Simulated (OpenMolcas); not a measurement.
# CH4AlNO (SMILES C1[NH][AlH][O]1): a chain of runs

Aim: a single-point energy (HF/ANO-RCC-MB), then the energy (CASSCF(2,2)/ANO-RCC-VDZP), then the energy along one coordinate (CASPT2(2,2)/ANO-RCC-VDZP), then the energy along one coordinate (SC-NEVPT2(2,2)/ANO-RCC-VDZP), then an energy scan (MC-PDFT[tPBE](2,2)/ANO-RCC-VDZP) of CH4AlNO. 

Program for the calculation: OpenMolcas 26.06.

### 1 Starting point

The species is CH4AlNO (8 atoms), meant as a singlet with charge 0. As SMILES, `C1[NH][AlH][O]1`. The shape is that of a PBE0-D4/def2-TZVP optimisation.

Bond lengths: C1–N2 1.466 Å, N2–Al3 1.758 Å, C1–O4 1.423 Å, Al3–O4 1.732 Å, C1–H5 1.099 Å, C1–H6 1.099 Å, N2–H7 1.002 Å, Al3–H8 1.569 Å. Some angles: C1–N2–Al3 87.4°, N2–C1–O4 102.5°, N2–Al3–O4 80.4°, C1–O4–Al3 89.8°, C1–N2–H7 120.2°, Al3–N2–H7 152.4°, N2–C1–H5 112.7°, N2–C1–H6 112.7°, O4–C1–H5 109.9°, O4–C1–H6 109.9°.

### 2 A single-point energy at HF/ANO-RCC-MB (DKH2) (run 1)

Input file geom.xyz:

```xyz
8

C     -0.254000     0.762000    -0.440000
N      0.576900     0.253100     0.654700
Al     0.036100    -1.359500     0.209100
O     -0.820500    -0.429100    -0.975000
H      0.332400     1.276900    -1.213500
H     -1.052500     1.431000    -0.090700
H      1.107700     0.887000     1.221500
H      0.166000    -2.878600     0.578000
```

Input file step1.inp:

```
* CH4AlNO Hartree-Fock
>>> EXPORT MOLCAS_PRINT=2
&GATEWAY
Coord=geom.xyz
Basis=ANO-RCC-MB
Group=NoSym
&SEWARD
&SCF
PrOrbitals=0
&LOCALISATION
Occupied
Freeze
Pipek-Mezey
&LOCALISATION
FileOrb=$Project.LocOrb
Virtual
Pipek-Mezey
```

Run with:

```
export MOLCAS_MEM=1860
pymolcas step1.inp > step1.log
```

Output, shortened:

```text
--- Start Module: gateway ---
[...]
--- Stop Module: gateway /rc=_RC_ALL_IS_WELL_ ---
[...]
      Basis functions           28
[...]
       Convergence after  11 Iterations
[...]
::    Total SCF energy                               -411.7599021386
[...]
      Total spin, S                                     0.0000000000
[...]
      Total electronic charge=   38.000000
      Total            charge=   -0.000000
[...]
      Dipole Moment (debye):
      Origin of the operator (angstrom)=   -0.0899   -0.4127   -0.0762
                   X=  1.5054E+00               Y= -1.2166E-01               Z=  1.8715E+00           Total=  2.4049E+00
      Quadrupole Moment (debye*angstrom):
[...]
--- Start Module: localisation ---
[...]
--- Stop Module: localisation /rc=_RC_ALL_IS_WELL_ ---
--- Start Module: localisation ---
[...]
--- Stop Module: localisation /rc=_RC_ALL_IS_WELL_ ---
[...]
```

Run time: 6.9 s. Hardware: 1 thread of AMD EPYC 7R43 (Zen 3), shared host; peak memory 0.41 GiB.

### 3 The energy at CASSCF(2,2)/ANO-RCC-VDZP (DKH2, RICD fitting) (run 2)

geom.xyz is that of step 2.

Input file step2.inp:

```
* CH4AlNO CASSCF
>>> EXPORT MOLCAS_PRINT=2

&GATEWAY
  Coord
  geom.xyz
  Basis
  ANO-RCC-MB
  Group
  NoSym

&SEWARD

&RASSCF
  FileOrb
  $CurrDir/step1.LocOrb
  Alter
  2
  1 16 19
  1 20 22
  Spin
  1
  Nactel
  2 0 0
  Inactive
  18
  Ras2
  2
  OrbListing
  Nothing
>>> COPY $Project.RunFile RUNFIL1
>>> COPY $Project.RasOrb INPORB

&GATEWAY
  Coord
  geom.xyz
  Basis
  ANO-RCC-VDZP
  Group
  NoSym
  RICD

&SEWARD
>>> COPY $Project.RunFile RUNFIL2

&EXPBAS

&RASSCF
  FileOrb
  $Project.ExpOrb
  Spin
  1
  Nactel
  2 0 0
  Inactive
  18
  Ras2
  2
  OrbListing
  Nothing
```

Run with:

```
export MOLCAS_MEM=1860
pymolcas step2.inp > step2.log
```

Output, shortened:

```text
--- Start Module: gateway ---
[...]
      Basis functions           28
[...]
      Number of active orbitals                  2
[...]
      Spin quantum number                      0.0
[...]
      Active orbitals                            2
[...]
      Number of CSFs                             3
[...]
      Number of root(s) required                 1
[...]
      Convergence after  8 iterations
[...]
      printout of CI-coefficients larger than  0.05 for root  1
      energy=    -411.774554
      conf/sym  11     Coeff  Weight
             1  20   0.99301 0.98607
             3  02  -0.11804 0.01393
      Natural orbitals and occupation numbers for root  1
      sym 1:   1.972135   0.027865
      ************************************************************************************************************************
      *                                                    Final results                                                     *
[...]
::    RASSCF root number  1 Total energy:   -411.77455380
[...]
      Basis functions           80
[...]
      Convergence after 12 iterations
[...]
::    RASSCF root number  1 Total energy:   -412.06432673
[...]
      Total electronic charge=   38.000000
      Total            charge=   -0.000000
[...]
```

Wall time 17 s (1 thread of AMD EPYC 7R43 (Zen 3), shared host); peak memory 0.41 GiB.

### 4 The energy along one coordinate at CASPT2(2,2)/ANO-RCC-VDZP (DKH2, RICD fitting, ipea shift 0.25 Eh, pt2 variant SS) (run 3)

Input file step3.input:

```
>>> EXPORT MOLCAS_PRINT=2
>>> COPY $CurrDir/step2.RasOrb $Project.RasOrb
>>> ForEach K in (1, 2, 3, 4, 5, 6, 7, 8, 9)
&GATEWAY
COORD=$CurrDir/point$K.xyz
BASIS=ANO-RCC-VDZP
GROUP=NoSym
RICD
&SEWARD
&RASSCF
FILEORB=$Project.RasOrb
SPIN=1
NACTEL=2 0 0
INACTIVE=18
RAS2=2
ORBLISTING=Nothing
&CASPT2
IMAGINARY=0.2
FROZEN=8
>>> EndDo
```

Run with:

```
export MOLCAS_MEM=1860
pymolcas step3.input > step3.log
```

Output:

```text
--- Start Module: gateway ---

                                              &GATEWAY

                       available to each process: 1.9 GB of memory, 1 thread

++    Symmetry information:
      ---------------------

                    Character Table for C1

                             E
                    a        1  x, y, xy, Rz, z, xz, Ry, yz, Rx, I
--

++    Basis set information:
      ----------------------

      Basis set label: C.ANO-RCC...3S2P1D.

      Electronic valence basis set:
      ------------------
      Associated Effective Charge   6.000000 au
      Associated Actual Charge      6.000000 au
      Nuclear Model: Point charge

      Shell  nPrim  nBasis  Cartesian Spherical Contaminant
         s      14       3        X
         p       9       2        X
         d       4       1                 X

      Basis set label: N.ANO-RCC...3S2P1D.

      Electronic valence basis set:
      ------------------
      Associated Effective Charge   7.000000 au
      Associated Actual Charge      7.000000 au
      Nuclear Model: Point charge

      Shell  nPrim  nBasis  Cartesian Spherical Contaminant
         s      14       3        X
         p       9       2        X
         d       4       1                 X

      Basis set label: AL.ANO-RCC...4S3P1D.

      Electronic valence basis set:
      ------------------
      Associated Effective Charge  13.000000 au
      Associated Actual Charge     13.000000 au
      Nuclear Model: Point charge

      Shell  nPrim  nBasis  Cartesian Spherical Contaminant
         s      17       4        X
         p      12       3        X
         d       5       1                 X

      Basis set label: O.ANO-RCC...3S2P1D.

      Electronic valence basis set:
      ------------------
      Associated Effective Charge   8.000000 au
      Associated Actual Charge      8.000000 au
      Nuclear Model: Point charge

      Shell  nPrim  nBasis  Cartesian Spherical Contaminant
         s      14       3        X
         p       9       2        X
         d       4       1                 X

      Basis set label: H.ANO-RCC...2S1P.

      Electronic valence basis set:
      ------------------
      Associated Effective Charge   1.000000 au
      Associated Actual Charge      1.000000 au
      Nuclear Model: Point charge

      Shell  nPrim  nBasis  Cartesian Spherical Contaminant
         s       8       2        X
         p       4       1        X
--

++    Molecular structure info:
      -------------------------

                    ************************************************
                    **** Cartesian Coordinates / bohr, angstrom ****
                    ************************************************

     Center  Label                x              y              z                     x              y              z
        1      C1              -0.455479       1.153315      -0.761868             -0.241029       0.610308      -0.403163
        2      N2               1.114695       0.191633       1.306816              0.589871       0.101408       0.691537
        3      AL3              0.092731      -2.855739       0.464754              0.049071      -1.511192       0.245937
[... 4 lines of this table left out ...]
        8      H8               0.313695      -5.439766       1.092262              0.166000      -2.878600       0.578000

                    ***************************************
                    *    InterNuclear Distances / bohr    *
                    ***************************************

               1 C1            2 N2            3 AL3           4 O4            5 H5            6 H6
    1 C1       0.000000
    2 N2       2.769427        0.000000
    3 AL3      4.228197        3.322643        0.000000
    4 O4       2.689703        4.256730        3.273920        0.000000
    5 H5       2.076369        4.052182        5.688731        3.917023        0.000000
    6 H6       2.076270        4.052136        5.688616        3.916697        3.381699        0.000000
    7 H7       4.066397        1.894294        5.077720        6.057357        4.884983        4.885689
    8 H8       6.891889        5.692125        2.668293        5.518010        8.267740        8.267579

               7 H7            8 H8
    7 H7       0.000000
    8 H8       7.179613        0.000000

                    *******************************************
                    *    InterNuclear Distances / angstrom    *
                    *******************************************

               1 C1            2 N2            3 AL3           4 O4            5 H5            6 H6
    1 C1       0.000000
    2 N2       1.465518        0.000000
    3 AL3      2.237465        1.758267        0.000000
    4 O4       1.423329        2.252564        1.732484        0.000000
    5 H5       1.098767        2.144322        3.010347        2.072799        0.000000
    6 H6       1.098715        2.144298        3.010286        2.072627        1.789518        0.000000
    7 H7       2.151844        1.002417        2.687014        3.205415        2.585022        2.585395
    8 H8       3.647031        3.012143        1.412000        2.920005        4.375099        4.375014

               7 H7            8 H8
    7 H7       0.000000
    8 H8       3.799288        0.000000

[... 164 lines left out ...]
      Convergence after 11 iterations
[... 12 lines left out ...]
      conf/sym  11     Coeff  Weight
[... 14 lines left out ...]
      RASSCF energy for state  1                   -412.05510111
[... 42 lines left out ...]
      Dipole Moment (debye):
[... 108 lines left out ...]
      Imaginary shift                            0.20
[... 50 lines left out ...]
      Total energy:            -412.6154699294
[... 317 lines left out ...]
                                         RASSCF iterations: Energy and convergence statistics
[... 21 lines left out ...]
      energy=    -412.064330
[... 11 lines left out ...]
++    Final optimization conditions:
[... 17 lines left out ...]
      Von Neumann Entropy (Root   1) =  0.09130
[... 95 lines left out ...]
 ###    WARNING: User changed nr of frozen orbitals.                         ###
[... 88 lines left out ...]
      Reference energy:        -412.0643295048
[... 252 lines left out ...]
      Nuclear repulsion energy =  158.99756470
[... 89 lines left out ...]
      printout of CI-coefficients larger than  0.05 for root  1
[... 9 lines left out ...]
      *                                                    Final results                                                     *
[... 19 lines left out ...]
::    RASSCF root number  1 Total energy:   -412.06020240
[... 84 lines left out ...]
      Spin density orbitals for root   1 are written to the SPDORB.1 file
[... 97 lines left out ...]
  FINAL CASPT2 RESULT:
[... 25 lines left out ...]
::    CASPT2 Root  1     Total energy:   -412.61894135
[... 315 lines left out ...]
      Note: transformation to natural orbitals
[... 8 lines left out ...]
      Natural orbitals and occupation numbers for root  1
[... 20 lines left out ...]
      Final state energy(ies):
[... 86 lines left out ...]
      Natural orbitals for root   1 are written to the RASORB.1 file
[... 72 lines left out ...]
 Compute H0 matrices for state    1
[... 33 lines left out ...]
      Reference weight:           0.84794
[... 325 lines left out ...]
      Convergence after  9 iterations
[... 12 lines left out ...]
      conf/sym  11     Coeff  Weight
[... 14 lines left out ...]
      RASSCF energy for state  1                   -412.01249648
[... 42 lines left out ...]
      Dipole Moment (debye):
[... 108 lines left out ...]
      Imaginary shift                            0.20
[... 49 lines left out ...]
      Total energy:            -412.5691175872
[... 317 lines left out ...]
                                         RASSCF iterations: Energy and convergence statistics
[... 21 lines left out ...]
      energy=    -411.980409
[... 11 lines left out ...]
++    Final optimization conditions:
[... 17 lines left out ...]
      Von Neumann Entropy (Root   1) =  0.48937
[... 95 lines left out ...]
 ###    WARNING: User changed nr of frozen orbitals.                         ###
[... 86 lines left out ...]
      Reference energy:        -411.9804094262
[... 252 lines left out ...]
      Nuclear repulsion energy =  156.19686503
[... 89 lines left out ...]
      printout of CI-coefficients larger than  0.05 for root  1
[... 9 lines left out ...]
      *                                                    Final results                                                     *
[... 19 lines left out ...]
::    RASSCF root number  1 Total energy:   -411.95662491
[... 84 lines left out ...]
      Spin density orbitals for root   1 are written to the SPDORB.1 file
[... 96 lines left out ...]
  FINAL CASPT2 RESULT:
[... 25 lines left out ...]
::    CASPT2 Root  1     Total energy:   -412.51006183
[... 315 lines left out ...]
      Note: transformation to natural orbitals
[... 8 lines left out ...]
      Natural orbitals and occupation numbers for root  1
[... 20 lines left out ...]
      Final state energy(ies):
[... 86 lines left out ...]
      Natural orbitals for root   1 are written to the RASORB.1 file
[... 72 lines left out ...]
 Compute H0 matrices for state    1
[... 31 lines left out ...]
      Reference weight:           0.84905
[... 326 lines left out ...]
      Convergence after  8 iterations
[... 12 lines left out ...]
      conf/sym  11     Coeff  Weight
[... 14 lines left out ...]
      RASSCF energy for state  1                   -411.94088727
[... 42 lines left out ...]
      Dipole Moment (debye):
[... 14 lines left out ...]
++    LoProp analysis:
      ----------------

++    Static properties:
      ------------------

      LoProp Charges per center

                   C1       N2       AL3      O4       H5       H6       H7       H8
      Nuclear      6.0000   7.0000  13.0000   8.0000   1.0000   1.0000   1.0000   1.0000
      Electronic  -5.8224  -7.6726 -12.1611  -8.7231  -0.9238  -0.9238  -0.7736  -0.9995

      Total        0.1776  -0.6726   0.8389  -0.7231   0.0762   0.0762   0.2264   0.0005
--

      Natural Bond Order analysis for root number:  1

++    Natural Bond Order analysis
      ---------------------------
      Based on LoProp computed density
      -------------------------------------------------------------------------------------
      Atom A       Atom B       Bond Order
      -------------------------------------------------------------------------------------
      NBO located      0.997 non-bonded electrons on atom C1
      NBO located      0.998 non-bonded electrons on atom N2
      NBO located      1.001 non-bonded electrons on atom AL3
      NBO located      1.000 non-bonded electrons on atom AL3
      NBO located      0.998 non-bonded electrons on atom AL3
      NBO located      0.999 non-bonded electrons on atom AL3
      NBO located      0.998 non-bonded electrons on atom AL3
      NBO located      0.931 non-bonded electrons on atom O4
      NBO located      0.999 non-bonded electrons on atom O4
      NBO located      1.001 non-bonded electrons on atom O4
      The remaining   10.977 electrons are to be considered as diffuse
--

--

      Average orbitals are written to the RASORB file
      Natural orbitals for root   1 are written to the RASORB.1 file
      Spin density orbitals for root   1 are written to the SPDORB.1 file

--- Stop Module: rasscf /rc=_RC_ALL_IS_WELL_ ---
--- Module rasscf spent 3 seconds ---

--- Start Module: caspt2 ---

                                              &CASPT2

                       available to each process: 1.9 GB of memory, 1 thread

 ###############################################################################
 ###    WARNING: User changed nr of frozen orbitals.                         ###
 ###############################################################################

++    Wave function specifications:
      -----------------------------

      Number of closed shell electrons          20
      Number of electrons in active shells       2
      Max number of holes in RAS1 space          0
      Max number of electrons in RAS3 space      0
      Number of inactive orbitals               10
      Number of active orbitals                  2
      Number of secondary orbitals              60
      Spin quantum number                      0.0
      State symmetry                             1
      Number of CSFs                             3
      Number of CASSCF root(s) available         1
      CASPT2 state passed to geometry opt.       1
      A file JOBMIX will be created
      This is a CASSCF or RASSCF reference function
--

++    Orbital specifications:
      -----------------------

      Symmetry species                           1
                                                 a
      Frozen orbitals                            8
      Inactive orbitals                         10
      Active orbitals                            2
      Secondary orbitals                        60
      Deleted orbitals                           0
      Number of basis functions                 80
--

++    CASPT2 specifications:
      ----------------------

      Type of calculation                        SS-CASPT2
      Fock operator                              state-specific
      IPEA shift                                 0.25
      Real shift                                 0.00
      Imaginary shift                            0.20
      The input orbitals will be transformed to quasi-canonical
--

--------------------------------------------------------------------------------
 Estimated memory requirements:
  POLY3 :                   250070
  RHS:                      472036
  SIGMA :                   451300
  PRPCTL:                        0
 Available workspace:    232486362

++ CASPT2 computation for group   1

********************************************************************************
 Multi-State initialization phase begins for group   1
--------------------------------------------------------------------------------
********************************************************************************
 Compute H0 matrices for state    1
--------------------------------------------------------------------------------
--------------------------------------------------------------------------------
 H0 matrices have been computed.

********************************************************************************
  CASPT2 EQUATION SOLUTION
--------------------------------------------------------------------------------

  Total nr of CASPT2 parameters:
   Before reduction:      277130
   After  reduction:      268725

 Variance of |WF0>:       2.0148977692

 The contributions to the second order correlation energy in atomic units.
-----------------------------------------------------------------------------------------------------------------------------
  IT.      VJTU        VJTI        ATVX        AIVX        VJAI        BVAT        BJAT        BJAI        TOTAL       RNORM
-----------------------------------------------------------------------------------------------------------------------------
   1     0.000000   -0.000005   -0.000000   -0.000968   -0.009243   -0.000052   -0.012382   -0.525853   -0.548504    0.000416
   2     0.000000   -0.000006   -0.000000   -0.000976   -0.009245   -0.000052   -0.012384   -0.525857   -0.548520    0.000051
   3     0.000000   -0.000006   -0.000000   -0.000977   -0.009245   -0.000052   -0.012383   -0.525856   -0.548517    0.000004
-----------------------------------------------------------------------------------------------------------------------------

  FINAL CASPT2 RESULT:

      Reference energy:        -411.9408872659
      E2 (Non-variational):      -0.5485171331
      Shift correction:          -0.0027355739
      E2 (Variational):          -0.5512527070
      Total energy:            -412.4921399729
      Residual norm:              0.0000005449
      Reference weight:           0.84941

      Contributions to the CASPT2 correlation energy
      Active & Virtual Only:         -0.0000521409
      One Inactive Excited:          -0.0133592746
      Two Inactive Excited:          -0.5351057176

++ Denominators, etc.
--------------------------------------------------------------------------------------------------------------
 Report on small energy denominators, large coefficients, and large energy contributions.
CASE  SYMM ACTIVE-MIX  NON-ACTIVE INDICES          DENOMINATOR     RHS VALUE       COEFFICIENT     CONTRIBUTION
VJTU     1  Mu1.0001  In1.018                       0.27185583     -0.00000000     -0.00000033      0.00000000
--

   (Skipping property calculation,
    use PROP keyword to activate)
--

  Total CASPT2 energies:
::    CASPT2 Root  1     Total energy:   -412.49213997

  A NEW JOBIPH FILE NAMED 'JOBMIX' IS PREPARED.
********************************************************************************
--- Stop Module: caspt2 /rc=_RC_ALL_IS_WELL_ ---
--- Module caspt2 spent 1 second ---

>>> END FOREACH

.##################.
.# Happy landing! #.
.##################.

    Timing: Wall=99.78 User=87.90 System=10.95
```

Run time: 1.7 min. Hardware: 1 thread of AMD EPYC 7R43 (Zen 3), shared host; peak memory 0.081 GiB.

The scan, from its lowest point:

```csv
H8–Al3 (Å),energy (kJ/mol)
1.412,21.9
1.569,0.0
1.726,12.8
1.961,62.3
2.275,143.6
2.667,231.7
3.137,298.7
3.765,335.0
4.706,345.7
```

(Part 1 of 3 ends here.)
